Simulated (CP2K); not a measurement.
# CH4NPSi (SMILES N#C[SiH2]P) at MNDOD

Aim: the vertical electron affinity of CH4NPSi at MNDOD, from 2 runs. 

The calculation is run with CP2K 2026.2.

1 further run of the same task is left out (it didn't finish).

## (1) The molecule

The species is CH4NPSi (8 atoms), meant as a singlet with charge 0. As SMILES, `N#C[SiH2]P`. The coordinates come from a GFN2-xTB relaxation. This is one conformer, not always the lowest.

Bond lengths: N1–C2 1.145 Å, C2–Si3 1.868 Å, Si3–P4 2.237 Å, Si3–H5 1.466 Å, Si3–H6 1.464 Å, P4–H7 1.386 Å, P4–H8 1.386 Å. Angles: N1–C2–Si3 179.5°, C2–Si3–P4 106.4°, C2–Si3–H5 105.2°, C2–Si3–H6 107.1°, P4–Si3–H5 116.4°, P4–Si3–H6 109.0°, Si3–P4–H7 95.7°, Si3–P4–H8 94.4°, H5–Si3–H6 112.1°, H7–P4–H8 92.6°.

## (2) A single-point energy at MNDOD

Input file mol.inp:

```
&GLOBAL
  PROJECT_NAME mol
  RUN_TYPE ENERGY
  PRINT_LEVEL MEDIUM
&END GLOBAL

&FORCE_EVAL
  METHOD QUICKSTEP
  &DFT
    # Quickstep
    &QS
      METHOD MNDOD
      EPS_DEFAULT 1.0E-10
      &SE
        &COULOMB
          CUTOFF [angstrom] 50
          RC_RANGE [angstrom] 0
        &END COULOMB
        &EXCHANGE
          CUTOFF [angstrom] 50
          RC_RANGE [angstrom] 0
        &END EXCHANGE
      &END SE
    &END QS
    # no periodic images
    &POISSON
      PERIODIC NONE
      POISSON_SOLVER ANALYTIC
    &END POISSON
    # SCF settings
    &SCF
      SCF_GUESS ATOMIC
      EPS_SCF 1.0E-06
      MAX_SCF 150
      ADDED_MOS 2
      &DIAGONALIZATION
        ALGORITHM STANDARD
      &END DIAGONALIZATION
      &MIXING
        METHOD DIRECT_P_MIXING
        ALPHA 0.4
      &END MIXING
    &END SCF
    &PRINT
      &MOMENTS
        PERIODIC F
        REFERENCE COM
        MAX_MOMENT 1
      &END MOMENTS
      &MO ON
        ENERGIES T
        OCCUPATION_NUMBERS T
        NDIGITS 6
        &EACH
          QS_SCF 0
        &END EACH
        ADD_LAST NUMERIC
      &END MO
      &HIRSHFELD OFF
      &END HIRSHFELD
    &END PRINT
  &END DFT
  &SUBSYS
    &CELL
      ABC 11.9 11.5 11.6
      PERIODIC NONE
    &END CELL
    &COORD
      UNIT bohr
      N      3.7910363    -1.0328109     3.9083883
      C      2.4177156    -0.1665227     2.4789049
      Si     0.2025031     1.2510932     0.1248920
      P     -2.6316515    -1.7462392    -0.8011683
      H      1.8114915     2.1087643    -1.9608554
      H     -1.0843815     3.3537347     1.3792355
      H     -0.9866638    -3.2402000    -2.1866210
      H     -3.5200495    -0.5278005    -2.9427760
    &END COORD
    &TOPOLOGY
      &CENTER_COORDINATES
      &END CENTER_COORDINATES
    &END TOPOLOGY
  &END SUBSYS
&END FORCE_EVAL
```

On the command line:

```bash
$ OMP_NUM_THREADS=1 cp2k.psmp -i mol.inp > mol.out 2>&1
```

Log:

```text
CP2K| version string:                                       CP2K version 2026.2
[...]
 GLOBAL| Method name                                                        CP2K
[...]
 GLOBAL| Run type                                                         ENERGY
[...]
                             - Atoms:                                          8
[...]
                             - Spherical basis functions:                     30
[...]
 Number of electrons:                                                         22
[...]
     1 P_Mix/Diag. 0.40E+00    0.0     0.75948587       -16.9223004109 -1.69E+01
[...]
    18 DIIS/Diag.  0.10E-06    0.0     0.00000019       -22.4899518339 -1.89E-12
  *** SCF run converged in    18 steps ***
  Core-core repulsion energy [eV]:                           1073.74240869462028
  Core Hamiltonian energy [eV]:                              -942.80816694909606
  Two-electron integral energy [eV]:                        -1485.83390802635518
  Electronic energy [eV]:                                   -1685.72512096227365
  Total energy [eV]:                                         -611.98271226765348
  Atomic reference energy [eV]:                               613.22971143128416
  Heat of formation [kcal/mol]:                                28.75648613761588
[...]
 SE_DIPOLE| Moment [Debye]          1.65533571      -0.50900155       2.03048695
 SE_DIPOLE| Derivative [a.u.]       0.00000000       0.00000000       0.00000000
 ENERGY| Total FORCE_EVAL ( QS ) energy [hartree]            -22.489951833897734
[...]
```

Run time: 0.89 s. Hardware: 1 thread of Intel Xeon Platinum 8375C at 2.90GHz (Ice Lake), shared host; peak memory 0.19 GiB.

## (3) The doublet anion

Input file job.inp:

```
&FORCE_EVAL
    METHOD Quickstep
    &DFT
        CHARGE -1
        MULTIPLICITY 2
        UNRESTRICTED_KOHN_SHAM T
        &QS
            METHOD MNDOD
            EPS_DEFAULT 1.0E-10
            &SE
                &COULOMB
                    CUTOFF [angstrom] 50
                    RC_RANGE [angstrom] 0
                &END COULOMB
                &EXCHANGE
                    CUTOFF [angstrom] 50
                    RC_RANGE [angstrom] 0
                &END EXCHANGE
            &END SE
        &END QS
        &POISSON
            PERIODIC NONE
            POISSON_SOLVER ANALYTIC
        &END POISSON
        &SCF
            SCF_GUESS ATOMIC
            EPS_SCF 1.0E-06
            MAX_SCF 40
            &OT
                MINIMIZER CG
                PRECONDITIONER FULL_SINGLE_INVERSE
            &END OT
            &OUTER_SCF
                EPS_SCF 1.0E-06
                MAX_SCF 8
            &END OUTER_SCF
        &END SCF
        &PRINT
            &MOMENTS
                PERIODIC F
                REFERENCE COM
                MAX_MOMENT 1
            &END MOMENTS
            &MO_CUBES
                NLUMO 3
                NHOMO -1
                WRITE_CUBE F
            &END MO_CUBES
            &HIRSHFELD OFF
            &END HIRSHFELD
        &END PRINT
    &END DFT
    &SUBSYS
        &CELL
            ABC 11.9 11.5 11.6
            PERIODIC NONE
        &END CELL
        &COORD
            UNIT bohr
            N      3.7910363    -1.0328109     3.9083883
            C      2.4177156    -0.1665227     2.4789049
            Si     0.2025031     1.2510932     0.1248920
            P     -2.6316515    -1.7462392    -0.8011683
            H      1.8114915     2.1087643    -1.9608554
            H     -1.0843815     3.3537347     1.3792355
            H     -0.9866638    -3.2402000    -2.1866210
            H     -3.5200495    -0.5278005    -2.9427760
        &END COORD
        &TOPOLOGY
            &CENTER_COORDINATES
            &END CENTER_COORDINATES
        &END TOPOLOGY
    &END SUBSYS
&END FORCE_EVAL

&GLOBAL
    PROJECT_NAME job
    RUN_TYPE ENERGY
    PRINT_LEVEL MEDIUM
&END GLOBAL
```

On the command line:

```bash
$ OMP_NUM_THREADS=1 cp2k.psmp -i job.inp > job.out 2>&1
```

Log:

```text
CP2K| version string:                                       CP2K version 2026.2
[...]
 GLOBAL| Method name                                                        CP2K
[...]
 GLOBAL| Run type                                                         ENERGY
[...]
                             - Atoms:                                          8
[...]
                             - Spherical basis functions:                     30
[...]
 Number of electrons:                                                         12
[...]
     1 OT CG       0.80E-01    0.0     0.13000933       -18.7773005167 -1.88E+01
[...]
    23 OT CG       0.47E+00    0.0     0.00000077       -22.4937736027 -2.09E-10
  *** SCF run converged in    23 steps ***
  Core-core repulsion energy [eV]:                           1073.74240869462028
  Core Hamiltonian energy [eV]:                              -973.54010213742367
  Two-electron integral energy [eV]:                        -1424.57802888340962
  Electronic energy [eV]:                                   -1685.82911657912859
  Total energy [eV]:                                         -612.08670788450831
  Atomic reference energy [eV]:                               613.22971143128416
  Heat of formation [kcal/mol]:                                26.35829005081857
[...]
 SE_DIPOLE| Moment [Debye]         -0.40592180      -0.24120886      -0.23981258
 SE_DIPOLE| Derivative [a.u.]       0.00000000       0.00000000       0.00000000
 *** WARNING in qs_scf_post_se.F:140 :: Printing of MO cube files not ***
 *** implemented for Semi-Empirical method.                           ***
 ENERGY| Total FORCE_EVAL ( QS ) energy [hartree]            -22.493773602661978
[...]
```

Wall time 2.3 s (1 thread of Intel Xeon Platinum 8375C at 2.90GHz (Ice Lake), shared host); peak memory 0.19 GiB.

## (4) What came out

At MNDOD:

```
                                         quantity          value
                    singlet CH4NPSi: total energy   -22.48995 Eh
                   singlet CH4NPSi: dipole moment         2.67 D
                     singlet CH4NPSi: HOMO energy      -10.36 eV
                     singlet CH4NPSi: LUMO energy        0.21 eV
                   singlet CH4NPSi: HOMO–LUMO gap       10.57 eV
               singlet CH4NPSi: heat of formation  28.8 kcal/mol
                      doublet anion: total energy   -22.49377 Eh
                 doublet anion: heat of formation  26.4 kcal/mol
vertical electron affinity (to the doublet anion)       0.104 eV
```

In words: At fixed nuclei the extra electron is bound by 0.10 eV (10.0 kJ/mol). A minimal valence basis can't be trusted even for the sign of an electron affinity.
